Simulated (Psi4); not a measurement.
# CH4Sb (SMILES [CH3][SbH]) at USVWN5/def2-SVPD (core potential), part 2 of 2

Psi4 1.11. The steps go on from the part before.

**3. The quartet**

input.dat

```
memory 1600 MB

molecule {
  0 4
  C     -0.222200    -0.364200    -0.463900
  Sb     0.247900     0.031100     1.609100
  H     -0.906500     0.396400    -0.840600
  H     -0.691100    -1.344500    -0.542000
  H      0.690200    -0.349600    -1.060500
  H      0.924000     1.566800     1.251600
  symmetry c1
  no_reorient
  no_com
}

set {
  basis                def2-SVPD
  reference            uks
  puream               true
  e_convergence        1e-09
  d_convergence        1e-08
  scf_type             pk
  dft_radial_points    99
  dft_spherical_points 590
  maxiter              200
}

E, wfn = gradient('scf', dft_functional={"name": "SVWN5", "x_functionals": {"LDA_X": {}}, "c_functionals": {"LDA_C_VWN": {}}}, return_wfn=True)
oeprop(wfn, 'LOWDIN_CHARGES', 'MULLIKEN_CHARGES', 'DIPOLE')
print_variables()
```

Launch:

```sh
$ psi4 -i input.dat -o output.dat -n 1
```

output.dat:

```text
Psi4 1.11 release

gradient() will perform analytic gradient computation.

   => Loading Basis Set <=

    Name: DEF2-SVPD
    Role: ORBITAL
    Keyword: BASIS

    !!!  WARNING: ECP capability is in beta. Please check occupations closely.  !!!

         ---------------------------------------------------------
                                   SCF
                              UKS Reference
                        1 Threads,   1525 MiB Core
         ---------------------------------------------------------

  ==> Geometry <==

    Molecular point group: c1
    Full point group: C1

    Geometry (in Angstrom), charge = 0, multiplicity = 4:

       Center              X                  Y                   Z               Mass
    ------------   -----------------  -----------------  -----------------  -----------------
         C           -0.222200000000    -0.364200000000    -0.463900000000    12.000000000000
         SB           0.247900000000     0.031100000000     1.609100000000   120.903812000000
         H           -0.906500000000     0.396400000000    -0.840600000000     1.007825032230
         H           -0.691100000000    -1.344500000000    -0.542000000000     1.007825032230
         H            0.690200000000    -0.349600000000    -1.060500000000     1.007825032230
         H            0.924000000000     1.566800000000     1.251600000000     1.007825032230

  Running in c1 symmetry.

  Rotational constants: A =      2.02049  B =      0.05115  C =      0.05036 [cm^-1]
  Rotational constants: A =  60572.80663  B =   1533.52215  C =   1509.88143 [MHz]
  Nuclear repulsion =   65.498277813028523

  Charge       = 0
  Multiplicity = 4
  Electrons    = 33
  Nalpha       = 18
  Nbeta        = 15

  ==> Algorithm <==

  SCF Algorithm Type is PK.
  DIIS enabled.
  MOM disabled.
  Fractional occupation disabled.
  Guess Type is SAD.
  Energy threshold   = 1.00e-09
  Density threshold  = 1.00e-08
  Integral threshold = 1.00e-12

  ==> Primary Basis <==

  Basis Set: DEF2-SVPD
    Blend: DEF2-SVPD
    Number of shells: 36
    Number of basis functions: 84
    Number of Cartesian functions: 89
    Spherical Harmonics?: true
    Max angular momentum: 2

  Core potential: DEF2-SVPD
    Number of shells: 4
    Number of ECP primitives: 18
    Number of ECP core electrons: 28
    Max angular momentum: 3

  ==> DFT Potential <==

   => LibXC <=

    Version 7.1.2

   => Composite Functional: SVWN5 <=

    Slater exchange
    Vosko, Wilk & Nusair (VWN5)

    Deriv               =              1
    GGA                 =          FALSE
    Meta                =          FALSE

    Exchange Hybrid     =          FALSE
    MP2 Hybrid          =          FALSE

   => Exchange Functionals <=

    1.0000         XC_LDA_X

   => Correlation Functionals <=

    1.0000     XC_LDA_C_VWN

   => LibXC Density Thresholds  <==

    XC_LDA_C_VWN:  1.00E-15
    XC_LDA_X:  1.00E-15

   => Molecular Quadrature <=

    Radial Scheme          =       TREUTLER
    Pruning Scheme         =           NONE
    Nuclear Scheme         =       TREUTLER

    Blocking Scheme        =         OCTREE
    BS radius alpha        =              1
    Pruning alpha          =              1
    Radial Points          =             99
    Spherical Points       =            590
    Total Points           =         334559
    Total Blocks           =           2460
    Max Points             =            256
    Max Functions          =             84
    Weights Tolerance      =       1.00E-15

  ==> Integral Setup <==

  Using in-core PK algorithm.
   Calculation information:
      Number of atoms:                   6
      Number of AO shells:              36
      Number of primitives:             63
      Number of atomic orbitals:        89
      Number of basis functions:        84

      Integral cutoff                 1.00e-12
      Number of threads:                 1

  Performing in-core PK
  Using 12748470 doubles for integral storage.
  We computed 221851 shell quartets total.
  Whereas there are 222111 unique shell quartets.

  ==> DiskJK: Disk-Based J/K Matrices <==

    J tasked:                  Yes
    K tasked:                   No
    wK tasked:                  No
    Memory [MiB]:              951
    Schwarz Cutoff:          1E-12

  Cached 100.0% of DFT collocation blocks in 0.189 [GiB].

  Minimum eigenvalue in the overlap matrix is 6.5270338144E-04.
  Reciprocal condition number of the overlap matrix is 8.6174668049E-05.
    Using symmetric orthogonalization.

  ==> Pre-Iterations <==

  SCF Guess: Superposition of Atomic Densities via on-the-fly atomic UHF (no occupation information).

   -------------------------
    Irrep   Nso     Nmo
   -------------------------
     A         84      84
   -------------------------
    Total      84      84
   -------------------------

  ==> Iterations <==

                        Total Energy        Delta E     RMS |[F,P]|

   @UKS iter SAD:  -278.45713187102575   -2.78457e+02   0.00000e+00
   @UKS iter   1:  -279.11792092935997   -6.60789e-01   1.20024e-02 DIIS/ADIIS
   @UKS iter   2:  -278.11175533970373    1.00617e+00   1.74150e-02 DIIS/ADIIS
   @UKS iter   3:  -279.66552757931959   -1.55377e+00   3.51658e-03 DIIS/ADIIS
   @UKS iter   4:  -279.62294688449487    4.25807e-02   4.34761e-03 DIIS/ADIIS
   @UKS iter   5:  -279.74582499669327   -1.22878e-01   4.36989e-04 DIIS/ADIIS
   @UKS iter   6:  -279.74623064797117   -4.05651e-04   3.86139e-04 DIIS/ADIIS
   @UKS iter   7:  -279.74739481244211   -1.16416e-03   8.34321e-05 DIIS
   @UKS iter   8:  -279.74744740906368   -5.25966e-05   2.29310e-05 DIIS
   @UKS iter   9:  -279.74745142740414   -4.01834e-06   3.55354e-06 DIIS
   @UKS iter  10:  -279.74745151480204   -8.73979e-08   9.16232e-07 DIIS
   @UKS iter  11:  -279.74745152006142   -5.25938e-09   4.96199e-07 DIIS
   @UKS iter  12:  -279.74745152276967   -2.70825e-09   1.18872e-07 DIIS
   @UKS iter  13:  -279.74745152318127   -4.11603e-10   6.68672e-08 DIIS
   @UKS iter  14:  -279.74745152325767   -7.63976e-11   1.98096e-08 DIIS
   @UKS iter  15:  -279.74745152326165   -3.97904e-12   4.93722e-09 DIIS
  Energy and wave function converged.

  ==> Post-Iterations <==

   Electrons on quadrature grid:
      Nalpha   =   18.0000012909 ; deviation = 1.291e-06
      Nbeta    =   15.0000004115 ; deviation = 4.115e-07
      Ntotal   =   33.0000017024 ; deviation = 1.702e-06

   @Spin Contamination Metric:   1.267255173E-03
   @S^2 Expected:                3.750000000E+00
   @S^2 Observed:                3.751267255E+00
   @S   Expected:                1.500000000E+00
   @S   Observed:                1.500000000E+00

    Orbital Energies [Eh]
    ---------------------

    Alpha Occupied:

       1A     -9.810430     2A     -5.513782     3A     -3.789286
       4A     -3.786627     5A     -3.778331     6A     -1.241642
       7A     -1.240799     8A     -1.237044     9A     -1.231752
      10A     -1.230774    11A     -0.656696    12A     -0.533199
      13A     -0.391456    14A     -0.391250    15A     -0.322606
      16A     -0.295577    17A     -0.209787    18A     -0.072924

    Alpha Virtual:

      19A     -0.040282    20A     -0.005724    21A      0.031330
      22A      0.039433    23A      0.060411    24A      0.062780
      25A      0.068074    26A      0.080192    27A      0.100849
      28A      0.108944    29A      0.130575    30A      0.145820
      31A      0.147997    32A      0.164873    33A      0.192722
      34A      0.229967    35A      0.240267    36A      0.267776
      37A      0.289747    38A      0.296738    39A      0.301118
      40A      0.310191    41A      0.322460    42A      0.336577
      43A      0.336896    44A      0.355629    45A      0.363370
      46A      0.394400    47A      0.404732    48A      0.419292
      49A      0.439139    50A      0.480588    51A      0.481132
      52A      0.562736    53A      0.591058    54A      0.605350
      55A      0.616705    56A      0.780345    57A      0.792950
      58A      0.807601    59A      0.859428    60A      0.895467
      61A      0.912021    62A      0.941895    63A      1.024882
      64A      1.466411    65A      1.476850    66A      1.570791
      67A      1.592856    68A      1.599284    69A      1.720566
      70A      1.740477    71A      1.781134    72A      1.821840
      73A      1.913020    74A      1.937098    75A      2.179775
      76A      2.405903    77A      2.406013    78A      2.671313
      79A      2.940518    80A      2.948732    81A     18.093692
      82A     18.757322    83A     19.032219    84A     54.379060

    Beta Occupied:

       1A     -9.803206     2A     -5.508514     3A     -3.783744
       4A     -3.780077     5A     -3.773627     6A     -1.231363
       7A     -1.230293     8A     -1.228242     9A     -1.222215
      10A     -1.222184    11A     -0.640411    12A     -0.498019
      13A     -0.380344    14A     -0.380301    15A     -0.292073

    Beta Virtual:

      16A     -0.246073    17A     -0.158294    18A     -0.033802
      19A     -0.012257    20A      0.015801    21A      0.053769
      22A      0.059428    23A      0.076177    24A      0.081254
      25A      0.086006    26A      0.103019    27A      0.119150
      28A      0.127029    29A      0.149620    30A      0.158945
      31A      0.163850    32A      0.183507    33A      0.217112
      34A      0.249068    35A      0.255978    36A      0.285397
      37A      0.302539    38A      0.312402    39A      0.316756
      40A      0.325413    41A      0.332384    42A      0.347349
      43A      0.357390    44A      0.378674    45A      0.381412
      46A      0.420822    47A      0.429197    48A      0.432330
      49A      0.467419    50A      0.506047    51A      0.517162
      52A      0.595449    53A      0.618981    54A      0.636531
      55A      0.648587    56A      0.795430    57A      0.810340
      58A      0.822503    59A      0.875931    60A      0.924172
      61A      0.926498    62A      0.954373    63A      1.038273
      64A      1.478174    65A      1.489693    66A      1.582260
      67A      1.625054    68A      1.633239    69A      1.743045
      70A      1.748941    71A      1.795791    72A      1.851161
      73A      1.927974    74A      1.951383    75A      2.191825
      76A      2.415675    77A      2.418638    78A      2.681377
      79A      2.954079    80A      2.959045    81A     18.106353
      82A     18.768012    83A     19.041831    84A     54.384052

    Final Occupation by Irrep:
              A
    DOCC [    15 ]
    SOCC [     3 ]
    NA   [    18 ]
    NB   [    15 ]

  @UKS Final Energy:  -279.74745152326165

   => Energetics <=

    Nuclear Repulsion Energy =             65.4982778130285226
    One-Electron Energy =                -602.3877650366102898
    Two-Electron Energy =                 282.5471451713298165
    DFT Exchange-Correlation Energy =     -25.4051094710096912
    Empirical Dispersion Energy =           0.0000000000000000
    VV10 Nonlocal Energy =                  0.0000000000000000
    Total Energy =                       -279.7474515232616454

  UHF NO Occupations:
  HONO-2 :   16  A 1.0000000
  HONO-1 :   17  A 1.0000000
  HONO-0 :   18  A 1.0000000
  LUNO+0 :   19  A 0.0002544
  LUNO+1 :   20  A 0.0001342
  LUNO+2 :   21  A 0.0000898
  LUNO+3 :   22  A 0.0000367

Computation Completed

Properties will be evaluated at   0.000000,   0.000000,   0.000000 [a0]

Properties computed using the SCF density matrix

 Multipole Moments:

 ------------------------------------------------------------------------------------
     Multipole            Electronic (a.u.)      Nuclear  (a.u.)        Total (a.u.)
 ------------------------------------------------------------------------------------

 L = 1.  Multiply by 2.5417464519 to convert [e a0] to [Debye]
 Dipole X            :         -8.3273063            8.2866380           -0.0406683
 Dipole Y            :          2.2496997           -2.2691831           -0.0194835
 Dipole Z            :        -62.6555283           62.4259687           -0.2295595
 Magnitude           :                                                    0.2339468

 ------------------------------------------------------------------------------------

	total time  =         18 seconds =       0.30 minutes

         ------------------------------------------------------------
                                   SCF GRAD
         ------------------------------------------------------------

  ==> Geometry <==

    Molecular point group: c1
    Full point group: C1

    Geometry (in Angstrom), charge = 0, multiplicity = 4:

       Center              X                  Y                   Z               Mass
    ------------   -----------------  -----------------  -----------------  -----------------
         C           -0.222200000000    -0.364200000000    -0.463900000000    12.000000000000
         SB           0.247900000000     0.031100000000     1.609100000000   120.903812000000
         H           -0.906500000000     0.396400000000    -0.840600000000     1.007825032230
         H           -0.691100000000    -1.344500000000    -0.542000000000     1.007825032230
         H            0.690200000000    -0.349600000000    -1.060500000000     1.007825032230
         H            0.924000000000     1.566800000000     1.251600000000     1.007825032230

  Nuclear repulsion =   65.498277813028523

  ==> Basis Set <==

  Basis Set: DEF2-SVPD
    Blend: DEF2-SVPD
    Number of shells: 36
    Number of basis functions: 84
    Number of Cartesian functions: 89
    Spherical Harmonics?: true
    Max angular momentum: 2

  Core potential: DEF2-SVPD
    Number of shells: 4
    Number of ECP primitives: 18
    Number of ECP core electrons: 28
    Max angular momentum: 3

  ==> DirectJKGrad: Integral-Direct SCF Gradients <==

    Gradient:                    1
    J tasked:                  Yes
    K tasked:                   No
    wK tasked:                  No
    Integrals threads:           1
    Schwarz Cutoff:          1E-12

  ==> DFT Potential <==

   => LibXC <=

    Version 7.1.2

   => Composite Functional: SVWN5 <=

    Slater exchange
    Vosko, Wilk & Nusair (VWN5)

    Deriv               =              1
    GGA                 =          FALSE
    Meta                =          FALSE

    Exchange Hybrid     =          FALSE
    MP2 Hybrid          =          FALSE

   => Exchange Functionals <=

    1.0000         XC_LDA_X

   => Correlation Functionals <=

    1.0000     XC_LDA_C_VWN

   => LibXC Density Thresholds  <==

    XC_LDA_C_VWN:  1.00E-15
    XC_LDA_X:  1.00E-15

   => Molecular Quadrature <=

    Radial Scheme          =       TREUTLER
    Pruning Scheme         =           NONE
    Nuclear Scheme         =       TREUTLER

    Blocking Scheme        =         OCTREE
    BS radius alpha        =              1
    Pruning alpha          =              1
    Radial Points          =             99
    Spherical Points       =            590
    Total Points           =         334559
    Total Blocks           =           2460
    Max Points             =            256
    Max Functions          =             84
    Weights Tolerance      =       1.00E-15

  -Total Gradient:
     Atom            X                  Y                   Z
    ------   -----------------  -----------------  -----------------
       1        0.007716095791     0.010720609161     0.019112747803
       2        0.005637089860     0.020324264448    -0.028971661198
       3        0.011178349957    -0.014564784204    -0.001225281710
       4        0.004945809882     0.010473260426     0.000350700533
       5       -0.018241918826    -0.000873889645     0.002826928992
       6       -0.011235564601    -0.026080087939     0.007907648865

	total time  =          6 seconds =       0.10 minutes

Properties will be evaluated at   0.000000,   0.000000,   0.000000 [a0]
OEProp: No title given, name of density matrix used for the following properties is 'SCF alpha density'

 Multipole Moments:

 ------------------------------------------------------------------------------------
     Multipole            Electronic (a.u.)      Nuclear  (a.u.)        Total (a.u.)
 ------------------------------------------------------------------------------------

 L = 1.  Multiply by 2.5417464519 to convert [e a0] to [Debye]
 Dipole X            :         -8.3273063            8.2866380           -0.0406683
 Dipole Y            :          2.2496997           -2.2691831           -0.0194835
 Dipole Z            :        -62.6555283           62.4259687           -0.2295595
 Magnitude           :                                                    0.2339468

 ------------------------------------------------------------------------------------
  Mulliken Charges: (a.u.)
   Center  Symbol    Alpha    Beta     Spin     Total
       1     C     3.47344  2.88352  0.58991 -0.35696
       2    SB    12.53923 10.28928  2.24994  0.17149
       3     H     0.46026  0.48277 -0.02250  0.05697
       4     H     0.46269  0.51829 -0.05560  0.01901
       5     H     0.46032  0.48255 -0.02223  0.05713
       6     H     0.60406  0.34359  0.26047  0.05235

   Total alpha = 18.00000, Total beta = 15.00000, Total charge = -0.00000

  Lowdin Charges: (a.u.)
   Center  Symbol    Alpha    Beta     Spin     Total
       1     C     3.32156  2.87497  0.44659 -0.19653
       2    SB    12.18493 10.10275  2.08218  0.71232
       3     H     0.56850  0.51369  0.05480 -0.08219
       4     H     0.56074  0.53739  0.02335 -0.09813
       5     H     0.56858  0.51359  0.05499 -0.08217
       6     H     0.79569  0.45761  0.33809 -0.25330

  Total alpha = 18.00000, Total beta = 15.00000, Total charge = -0.00000

  Variable Map:
  ----------------------------------------------------------------------------
  "CURRENT ENERGY"              =>    -279.747451523262
  "CURRENT REFERENCE ENERGY"    =>    -279.747451523262
  "DD SOLVATION ENERGY"         =>       0.000000000000
  "DFT FUNCTIONAL TOTAL ENERGY" =>    -279.747451523262
  "DFT TOTAL ENERGY"            =>    -279.747451523262
  "DFT VV10 ENERGY"             =>       0.000000000000
  "DFT XC ENERGY"               =>     -25.405109471010
  "GRID ELECTRONS ALPHA"        =>      18.000001290927
  "GRID ELECTRONS BETA"         =>      15.000000411494
  "GRID ELECTRONS TOTAL"        =>      33.000001702421
  "NUCLEAR REPULSION ENERGY"    =>      65.498277813029
  "ONE-ELECTRON ENERGY"         =>    -602.387765036610
  "PCM POLARIZATION ENERGY"     =>       0.000000000000
  "PE ENERGY"                   =>       0.000000000000
  "SCF ITERATION ENERGY"        =>    -279.747451523262
  "SCF ITERATIONS"              =>      15.000000000000
  "SCF TOTAL ENERGY"            =>    -279.747451523262
  "TWO-ELECTRON ENERGY"         =>     282.547145171330
  "XC GRID RADIAL POINTS"       =>      99.000000000000
  "XC GRID SPHERICAL POINTS"    =>     590.000000000000
  "XC GRID TOTAL POINTS"        =>  334559.000000000000

  Array Variable Map:
  ----------------------------------------------------------------------------
  "CURRENT DIPOLE"              =>      -0.040668304415 ... -0.229559542868 1 by 3
  "CURRENT GRADIENT"            =>       0.007716095791 ... 0.007907648865 6 by 3
  "DFT TOTAL GRADIENT"          =>       0.007716095791 ... 0.007907648865 6 by 3
  "DIPOLE"                      =>      -0.040668304415 ... -0.229559542868 1 by 3
  "SCF DIPOLE"                  =>      -0.040668304415 ... -0.229559542868 1 by 3
  "SCF TOTAL ENERGIES"          =>    -278.457131871026 ... -279.747451523262 1 by 16
  "SCF TOTAL GRADIENT"          =>       0.007716095791 ... 0.007907648865 6 by 3

    Psi4 run time: 0:00:24.20
```

Run time: 26 s. Hardware: 1 thread of Intel Xeon Platinum 8259CL at 2.50GHz (Skylake/Cascade Lake), shared host; peak memory 0.52 GiB.

**4. Summary of results**

What follows sums up all 2 parts.

Level: USVWN5/def2-SVPD (core potential).

| quantity | value |
| --- | --- |
| doublet: total energy | -279.93298 Eh |
| doublet: dipole moment | 0.78 D |
| doublet: HOMO energy (highest over α and β) | -4.84 eV |
| doublet: LUMO energy (lowest over α and β) | -3.90 eV |
| doublet: ⟨S²⟩ | 0.752 |
| doublet: largest force on an atom | 0.597 eV/Å |
| quartet: total energy | -279.74745 Eh |
| quartet: dipole moment | 0.59 D |
| quartet: HOMO energy (highest over α and β) | -1.98 eV |
| quartet: ⟨S²⟩ | 3.751 |
| quartet: largest force on an atom | 1.843 eV/Å |
| vertical energy of the quartet above the doublet | 5.048 eV |

**Reading.** At this shape the quartet lies 5.05 eV (116 kcal/mol) above the doublet. The largest force (doublet) is 0.60 eV/Å: the shape isn't a stationary point for this species at this level.
